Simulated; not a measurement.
# Fe3Co: one candidate structure, part 3 of 4

Where does Fe3Co go from the start given, BiF3 (D0_3) type (Fm-3m, No. 225)?

DFT r2SCAN, scalar-relativistic, plane waves, PAW. Earlier steps stand in the parts before.

**4. Full relaxation (candidate A)**

Contents of input.yaml:

```yaml
crystal:
  lattice:
    - [0.0, 2.8371480147, 2.8371480147]
    - [2.8371480147, 0.0, 2.8371480147]
    - [2.8371480147, 2.8371480147, 0.0]
  atoms:
    - { symbol: Fe, position: [0.5, 0.5, 0.5], spin: 3.04 }
    - { symbol: Fe, position: [0.25, 0.25, 0.25], spin: 3.04 }
    - { symbol: Fe, position: [0.75, 0.75, 0.75], spin: 3.04 }
    - { symbol: Co, position: [0.0, 0.0, 0.0], spin: 2.13 }
basis:
  ecutwfc: 500
kpoints:
  mp_grid: { grid: [14, 14, 14] }
hamiltonian:
  xc: r2scan
scf:
  occupations: { method: gaussian, width: 0.1 }
output:
  forces: true
  stress: true
  eigenvalues: true
  populations: true
magnetization:
  spin_polarized: true
relax:
  adjacent_minimum: "off"
  f_tol: 0.01
  max_steps: 80
  cell: { stress_tol: 0.05 }
```

Launch:

```console
> dft run input.yaml --threads 1 --pin off --max-ram 3072MiB --backend cpu --events-out ev --progress --plain --runs-dir out
```

Standard output:

```text
Warning: RAYON_NUM_THREADS=1 ignored (pool sized by the plan → 1); use --threads N
Engine: dft, x86_64-unknown-linux-gnu
Pseudopotentials: kind: paw
Pseudopotential: Fe, paw, valence charge 16, recommended cutoff 500 eV (meta_gga), Fe.paw
Pseudopotential: Co, paw, valence charge 17, recommended cutoff 500 eV (meta_gga), Co.paw
Functional definition: r2SCAN
  parameter k0 = 0.174
  parameter k1 = 0.065
  parameter a1 = 4.9479
  exchange = r2scan_x(k0 = k0, k1 = k1, a1 = a1)
  correlation = r2scan_c
Crystal: 4 atoms, lattice volume = 45.675 Å³
Basis set: ecut = 500 eV, 1211 PW (Γ), exchange–correlation on 120×120×120 points (64 copies of the dense FFT grid, shifted against one another)
Bands: 46, of which v1, the nominal top of the filled ones, is band 33 counted from 1 (32 counted from 0)
Symmetry: 48 space group operations
Space group: Fm-3m (ITA 225), of the structure as read, at distance tolerance 3.6e-5 Å
Magnetic group: BNS 225.116 (UNI 1618), of the structure as read, at distance tolerance 3.6e-5 Å
k-points: 104 of 2744
Non-local potential: Fe, projectors of the file, l = 0: 3, l = 1: 2, l = 2: 3, l = 3: 1
Non-local potential: Co, projectors of the file, l = 0: 3, l = 1: 2, l = 2: 3, l = 3: 1
PAW form: soft (Blöchl's): semilocal exchange-correlation on the pseudo side does not see the compensation charge
PAW frozen core: Fe, regenerated for the run's functional (the file was generated under x = pbe(κ = 0.804, μ = 0.2195149727645171), c = pbe(β = 0.06672455060314922))
PAW frozen core: Co, regenerated for the run's functional (the file was generated under x = pbe(κ = 0.804, μ = 0.2195149727645171), c = pbe(β = 0.06672455060314922))
PAW one-centre angular grid: Fe, 590 points (default); XC on 160 Gauss nodes
PAW one-centre angular grid: Co, 590 points (default); XC on 160 Gauss nodes
Initial density: superposition of atomic densities (chi_scale 0.1, normalization cell)
Starting moments: Σ|m| = 11.25 μB on 4 of 4 sites
Initial wavefunctions: pseudopotential atomic-orbital guess
Functional: x = r2scan, c = r2scan; τ floored in thin density (d = 2e-4 eV/Å³)
SCF iter   1: F=—  HF=-18588.044424 eV  |F-HF|=—  |Δ(HF+E_count)|=         —  Δρ=8.82e-2 (↑2.73e-2 ↓8.82e-2)  dr2=3.61e0  dr2_τ=2.56e-2  dr2_m=5.15e-1  M=10.382 μB ∫|m|=10.744 μB  β_m=1.00  ethr=3.10e-3  ⟨swp⟩=5.8  Hψ=32585  notcnv=0  defer=13
Mixer restart at iter 1: flushing history
preconditioner: auto → Kerker (q_TF=auto, 2.894 Å⁻¹)  [metal: Δε(μ)=0.004 eV  Ē_g=9.366 eV  σ=0.100 eV  W_gap=0.02  n_scr=14 (ndim 8)  ℏωp=31.6 eV  f_vac=0.000  D(μ)=2.66/eV (n_scr^D=26)]
spin=Collinear: Kerker preconditioning applied to the charge; magnetization (m = ρ↑ − ρ↓) channel mixes plain (no charge-response kernel on spin).
SCF iter   2: F=—  HF=-18587.683672 eV  |F-HF|=—  |Δ(HF+E_count)|=   3.61e-1  Δρ=3.01e-2 (↑9.82e-3 ↓3.01e-2)  dr2=4.46e-1  dr2_τ=2.03e-2  dr2_m=6.62e-2  M=10.134 μB ∫|m|=10.996 μB  β_m=1.00  ethr=3.10e-3  ⟨swp⟩=2.5  Hψ=16963  notcnv=0  defer=840  κ⁻¹=1.0e0(r=1)
SCF iter   3: F=—  HF=-18588.506031 eV  |F-HF|=—  |Δ(HF+E_count)|=   8.22e-1  Δρ=9.71e-3 (↑8.36e-3 ↓9.71e-3)  dr2=4.21e-2  dr2_τ=1.85e-3  dr2_m=1.16e-3  M=9.992 μB ∫|m|=11.127 μB  β_m=1.00  ethr=6.86e-4  ⟨swp⟩=2.0  Hψ=14409  notcnv=0  defer=848  κ⁻¹=3.3e-2(r=2)
SCF iter   4: F=—  HF=-18589.059053 eV  |F-HF|=—  |Δ(HF+E_count)|=         —  Δρ=1.00e-2 (↑6.75e-3 ↓1.00e-2)  dr2=3.39e-2  dr2_τ=9.83e-4  dr2_m=6.70e-3  M=9.926 μB ∫|m|=11.093 μB  β_m=1.00  ethr=6.48e-5  ⟨swp⟩=2.7  Hψ=18190  notcnv=0  defer=848
Mixer restart at iter 4: flushing history
SCF iter   5: F=—  HF=-18589.322343 eV  |F-HF|=—  |Δ(HF+E_count)|=   2.63e-1  Δρ=7.86e-3 (↑5.65e-3 ↓7.86e-3)  dr2=3.17e-2  dr2_τ=7.86e-4  dr2_m=1.27e-3  M=9.880 μB ∫|m|=11.075 μB  β_m=1.00  ethr=5.22e-5  ⟨swp⟩=2.1  Hψ=16735  notcnv=0  defer=844  κ⁻¹=1.0e0(r=1)
SCF iter   6: F=—  HF=-18589.511718 eV  |F-HF|=—  |Δ(HF+E_count)|=   1.89e-1  Δρ=6.38e-3 (↑4.87e-3 ↓6.38e-3)  dr2=2.77e-2  dr2_τ=5.40e-4  dr2_m=4.80e-4  M=9.838 μB ∫|m|=11.059 μB  β_m=1.00  ethr=4.87e-5  ⟨swp⟩=2.0  Hψ=15312  notcnv=0  defer=844  κ⁻¹=7.0e-2(r=2)
SCF iter   7: F=—  HF=-18589.683521 eV  |F-HF|=—  |Δ(HF+E_count)|=   1.72e-1  Δρ=3.19e-3 (↑2.30e-3 ↓3.19e-3)  dr2=9.76e-3  dr2_τ=1.16e-4  dr2_m=2.63e-4  M=9.767 μB ∫|m|=11.019 μB  β_m=1.00  ethr=4.27e-5  ⟨swp⟩=2.1  Hψ=18406  notcnv=0  defer=844  κ⁻¹=2.0e-2(r=3)
SCF iter   8: F=—  HF=-18589.691077 eV  |F-HF|=—  |Δ(HF+E_count)|=   7.56e-3  Δρ=1.15e-3 (↑9.40e-4 ↓1.15e-3)  dr2=7.12e-4  dr2_τ=1.58e-5  dr2_m=2.19e-5  M=9.745 μB ∫|m|=10.995 μB  β_m=1.00  ethr=1.50e-5  ⟨swp⟩=2.0  Hψ=13216  notcnv=0  defer=840  κ⁻¹=3.8e-3(r=4)
SCF iter   9: F=—  HF=-18589.688547 eV  |F-HF|=—  |Δ(HF+E_count)|=   2.53e-3  Δρ=8.05e-4 (↑7.32e-4 ↓8.05e-4)  dr2=3.84e-4  dr2_τ=9.90e-6  dr2_m=3.41e-6  M=9.753 μB ∫|m|=11.000 μB  β_m=1.00  ethr=1.10e-6  ⟨swp⟩=2.0  Hψ=17811  notcnv=0  defer=834  κ⁻¹=2.2e-3(r=5)
SCF iter  10: F=—  HF=-18589.692054 eV  |F-HF|=—  |Δ(HF+E_count)|=   3.51e-3  Δρ=3.80e-4 (↑3.22e-4 ↓3.80e-4)  dr2=1.38e-4  dr2_τ=9.43e-7  dr2_m=9.24e-6  M=9.742 μB ∫|m|=10.994 μB  β_m=1.00  ethr=5.90e-7  ⟨swp⟩=2.0  Hψ=16374  notcnv=0  defer=834  κ⁻¹=7.8e-4(r=6)
SCF iter  11: F=—  HF=-18589.692300 eV  |F-HF|=—  |Δ(HF+E_count)|=   2.46e-4  Δρ=2.76e-4 (↑2.05e-4 ↓2.76e-4)  dr2=6.18e-5  dr2_τ=6.87e-7  dr2_m=3.07e-6  M=9.739 μB ∫|m|=10.992 μB  β_m=1.00  ethr=2.12e-7  ⟨swp⟩=2.2  Hψ=15385  notcnv=0  defer=834  κ⁻¹=7.1e-4(r=7)
SCF iter  12: F=—  HF=-18589.692459 eV  |F-HF|=—  |Δ(HF+E_count)|=   1.59e-4  Δρ=1.29e-4 (↑1.08e-4 ↓1.29e-4)  dr2=1.48e-5  dr2_τ=3.34e-7  dr2_m=2.08e-7  M=9.736 μB ∫|m|=10.989 μB  β_m=1.00  ethr=9.50e-8  ⟨swp⟩=2.0  Hψ=16342  notcnv=0  defer=834  κ⁻¹=1.4e-4(r=8)
SCF iter  13: F=—  HF=-18589.692474 eV  |F-HF|=—  |Δ(HF+E_count)|=   1.50e-5  Δρ=1.04e-4 (↑6.64e-5 ↓1.04e-4)  dr2=6.39e-6  dr2_τ=8.49e-8  dr2_m=2.10e-7  M=9.736 μB ∫|m|=10.988 μB  β_m=1.00  ethr=2.28e-8  ⟨swp⟩=2.0  Hψ=16323  notcnv=0  defer=834  κ⁻¹=2.1e-5(r=8)
SCF iter  14: F=—  HF=-18589.692482 eV  |F-HF|=—  |Δ(HF+E_count)|=   7.35e-6  Δρ=5.60e-5 (↑4.32e-5 ↓5.60e-5)  dr2=2.42e-6  dr2_τ=3.42e-8  dr2_m=9.24e-8  M=9.735 μB ∫|m|=10.988 μB  β_m=1.00  ethr=9.83e-9  ⟨swp⟩=2.0  Hψ=16175  notcnv=0  defer=834  κ⁻¹=1.2e-5(r=8)
SCF iter  15: F=—  HF=-18589.692482 eV  |F-HF|=—  |Δ(HF+E_count)|=   7.96e-7  Δρ=1.45e-5 (↑1.42e-5 ↓1.45e-5)  dr2=1.52e-7  dr2_τ=2.21e-9  dr2_m=3.48e-9  M=9.735 μB ∫|m|=10.988 μB  β_m=1.00  ethr=3.72e-9  ⟨swp⟩=2.0  Hψ=16172  notcnv=0  defer=834  κ⁻¹=8.7e-6(r=8)
SCF iter  16: F=—  HF=-18589.692483 eV  |F-HF|=—  |Δ(HF+E_count)|=   2.31e-7  Δρ=1.05e-5 (↑1.02e-5 ↓1.05e-5)  dr2=5.02e-8  dr2_τ=1.42e-9  dr2_m=9.92e-10  M=9.735 μB ∫|m|=10.988 μB  β_m=1.00  ethr=2.34e-10  ⟨swp⟩=2.0  Hψ=16293  notcnv=0  defer=834  κ⁻¹=4.8e-5(r=8)
SCF iter  17: F=—  HF=-18589.692483 eV  |F-HF|=—  |Δ(HF+E_count)|=   1.76e-7  Δρ=5.47e-6 (↑5.22e-6 ↓5.47e-6)  dr2=1.40e-8  dr2_τ=5.82e-10  dr2_m=3.65e-10  M=9.735 μB ∫|m|=10.988 μB  β_m=1.00  ethr=7.73e-11  ⟨swp⟩=2.1  Hψ=16441  notcnv=0  defer=834  κ⁻¹=1.1e-5(r=8)
SCF iter  18: F=-18589.692483 eV  HF=-18589.692483 eV  |F-HF|=7.02e-9  |Δ(HF+E_count)|=   5.37e-8  Δρ=2.28e-6 (↑2.12e-6 ↓2.28e-6)  dr2=4.17e-9  dr2_τ=8.20e-11  dr2_m=1.46e-10  M=9.735 μB ∫|m|=10.988 μB  ethr=2.16e-11  ⟨swp⟩=8.0  Hψ=45273  notcnv=0
SCF 1 converged in 18 iterations: F = -18589.692483 eV  dr2 = 4.17e-9
relax step   1: F+E_penalty+E_count = -18589.69248279 eV  Δ(F+E_penalty+E_count) = +0.000e0 eV  max|allowed force component| = 4.626e-18 eV/Å  Δτ_max = 0.0000 Å  P = +0.268 GPa  Ω = 45.675 Å³  (18 SCF iters, dr2 threshold 1.00e-7 eV, accepted)
[... 15 lines left out ...]
relax step   2: F+E_penalty+E_count = -18589.69247987 eV  Δ(F+E_penalty+E_count) = +2.922e-6 eV  max|allowed force component| = 4.857e-17 eV/Å  Δτ_max = 0.0000 Å  P = +0.104 GPa  Ω = 45.713 Å³  energy of the carried Pulay correction = -4.693e-5 eV  (8 SCF iters, dr2 threshold 1.79e-7 eV, accepted)
[... 13 lines left out ...]
relax step   3: F+E_penalty+E_count = -18589.69245800 eV  Δ(F+E_penalty+E_count) = +2.187e-5 eV  max|allowed force component| = 6.476e-17 eV/Å  Δτ_max = 0.0000 Å  P = +0.001 GPa  Ω = 45.737 Å³  energy of the carried Pulay correction = -7.696e-5 eV  (9 SCF iters, dr2 threshold 2.72e-8 eV, accepted)
[... 16 lines left out ...]
relax step   4: F+E_penalty+E_count = -18589.69256725 eV  Δ(F+E_penalty+E_count) = -1.093e-4 eV  max|allowed force component| = 5.435e-17 eV/Å  Δτ_max = 0.0000 Å  P = +0.003 GPa  Ω = 45.737 Å³  stress off target by 3.18e-3 GPa  SCF on the basis re-selected at this cell (its energy is not comparable with the rows above)  (12 SCF iters)
basis re-selected at this cell: Δ(F+E_penalty+E_count) = -1.093e-4 eV, ΔP = +0.002 GPa vs the last step (what re-selecting the basis moved, of the pressure what is left beyond the Pulay correction that the steps carried, after the strain that the cell walked since its last selection, with what the two solves' SCF thresholds leave and, on support functions, any second-order correction that the steps lacked; it is no measure of the basis error at this ecutwfc). This SCF's stress stands 3.18e-3 GPa from its target on what of the cell is left free (relax.cell.stress_tol is 5.00e-2 GPa) and its largest allowed force component is 5.44e-17 eV/Å (relax.f_tol is 1.00e-2 eV/Å): within both
SCF converged after 12 iterations
Stability not checked: this state was not tested for a lower state beside it, because the mixer in use, unlike msr1, does not test its closes by its own steps (another_mixer; see scf.mixing.algorithm and scf.lower_state_search)
Magnetization: 9.7396 μB (37.3698 up, 27.6302 down)
Absolute magnetization: 10.9997 μB (∫|ρ↑−ρ↓|, with the PAW one-centre terms)
Spin contamination: 0.4258 ħ² per cell (⟨S²⟩ above its minimum at these occupations)
Per-site moments (μB) at R_I (Å): [(2.621667300659116, 1.0139890833894456), (2.8684189143530396, 1.0139890833894458), (2.8684189143530388, 1.0139890833894456), (1.9561477735361317, 1.0139890833894458)]
Free energy (F): -18589.692567 eV
Harris-Foulkes:  -18589.692567 eV  (|F-HF|=1.46e-11)
Internal energy: -18589.685106 eV  (E = F + TS)
E sigma→0 (E₀):  -18589.688837 eV
Entropy (-TS):   -0.007461 eV (-1.865 meV/atom)
Fermi energy:    18.240562 eV
--- Per-component energies (eV) ---
  E_band       = -994.276058
  E_kinetic    = 1500.659474
  E_local      = -9138.847386  (includes V_loc(G=0)·N_el)
  E_nonlocal   = 1124.548033
  E_hartree    = 3836.834657
  E_xc         = -496.831408
  E_vxc        = -733.563607  (∫ρ·V_xc dr)
  E_paw        = -5661.038882  (= ΣΔE_a)
  E_vpaw       = -1471.767419  (= ΣTr[D̂ρ^β])
  E_aug_tail   = 0.000830  (compensation charges beyond the density's cutoff)
  E_vtau       = 51.024837  (kinetic-family band-sum trace: ∫τ·v_τ [+ j·A + Jᵃ·Aᵃ] dr)
  E_ewald      = -9753.846793
  E_core_change = -1.163631  (= ΣΔE_core)
  E_smearing   = -0.007461  (= −TS)
  E_closure    = 0.000000  (closes the sum)
  Σ components = -18589.692567   (vs F -18589.692567, Δ=0.00e0)
--- Forces (eV/Å), atoms counted from 1 ---
  atom   1  Fe     0.00000000    -0.00000000     0.00000000
  atom   2  Fe     0.00000000     0.00000000     0.00000000
  atom   3  Fe    -0.00000000    -0.00000000    -0.00000000
  atom   4  Co    -0.00000000     0.00000000     0.00000000
  max |Σ_I F_I| component: 9.25e-18 eV/Å
--- Stress (GPa, compression-positive) ---
        0.003179       0.000000       0.000000
        0.000000       0.003179       0.000000
        0.000000       0.000000       0.003179
  P = ⅓ Tr σ = 0.0032 GPa (0.032 kbar)
--- Band table (eV; the first three rows and the last of 208) ---
  k-point 0 ↑: bands = ["-82.1129", "-74.1691", "-74.1512", "-73.5204", "-43.9072", "-43.9072", "-43.9072", "-38.8697", "-38.8697", "-38.8697", "-38.8356", "-38.8356", "-38.8356", "-38.2110", "-38.2110", "-38.2110", "9.3161", "12.6176", "12.6176", "14.1126", "14.1126", "14.1126", "14.3493", "14.3493", "14.3493", "15.0545", "15.0545", "15.0545", "15.9110", "15.9110", "16.3025", "16.3025", "16.5784", "16.5784", "17.3718", "17.3718", "17.3718", "26.6106", "26.6106", "26.6106", "26.6122", "26.6122", "26.6122", "28.1474", "28.1474", "28.1474"]
[... 3 lines left out ...]
--- Relaxed structure (3 steps of the walk, 3 accepted, 1 SCFs on fresh bases) ---
  F+E_penalty+E_count = -18589.69256725 eV   max|allowed force component| = 5.435e-17 eV/Å   (the final SCF, on the basis selected at the relaxed cell)
  cell:  # Å, volume = 45.7368 Å³
    - [8.279979553455333e-35, 2.8384333103041866, 2.8384333103041866]
    - [2.8384333103041866, 0.0, 2.8384333103041866]
    - [2.8384333103041866, 2.8384333103041866, 7.961518801399361e-36]
  atoms:
    - { symbol: Fe, position: [0.5, 0.5, 0.5] }
    - { symbol: Fe, position: [0.25, 0.25, 0.25] }
    - { symbol: Fe, position: [0.7499999999999999, 0.7499999999999999, 0.7499999999999999] }
    - { symbol: Co, position: [-1.6454128844804743e-35, 1.925771131542365e-35, 1.1324815891169962e-35] }
--- Löwdin populations: 4 sites ---
  site symbol       q [e]    m [muB]
     0     Fe     15.8148     2.6469
     1     Fe     15.7146     2.8785
     2     Fe     15.7146     2.8785
     3     Co     16.7142     1.9010
  spilling = 0.016030 (of n_electrons = 65.000000)
```

It took 2.7 min on 1 thread of Intel Xeon Platinum 8488C (Sapphire Rapids), shared host; peak memory 0.86 GiB.

Relaxation path:

```csv
step,energy from step 1 (eV/cell),largest force component (eV/Å),pressure (GPa),volume (Å³)
1,0.0000,0.0000,0.27,45.67
2,0.0000,0.0000,0.10,45.71
3,0.0000,0.0000,0.00,45.74
4,-0.0001,0.0000,0.00,45.74
```

Step 1 is the start. Step 4 repeats the geometry before it on a plane-wave basis chosen anew for that cell, so its energy need not be comparable with the rows above.

Lengths and angles in the start's conventional setting:

|  | before | after | change |
| --- | --- | --- | --- |
| a (Å) | 5.674 | 5.677 | 0.0 % |
| b (Å) | 5.674 | 5.677 | 0.0 % |
| c (Å) | 5.674 | 5.677 | 0.0 % |
| volume (Å³/atom) | 11.42 | 11.43 | +0.1 % |
| shortest distance (Å) | 2.457 | 2.458 | 0.0 % |
| space group (0.01 Å) | Fm-3m | Fm-3m | same |

The run keeps the 48 symmetry operations of the start, so it could not have lowered the symmetry.

Per atom:

```
atom  moment in the atom's sphere (μB)  Löwdin electrons
 Fe1                              2.62             15.81
 Fe2                              2.87             15.71
 Fe3                              2.87             15.71
 Co4                              1.96             16.71
```

The Löwdin counts miss 1.04 of the 65 electrons, which the atomic orbitals do not span, so they are no charges.

(Continued in part 4 of 4.)
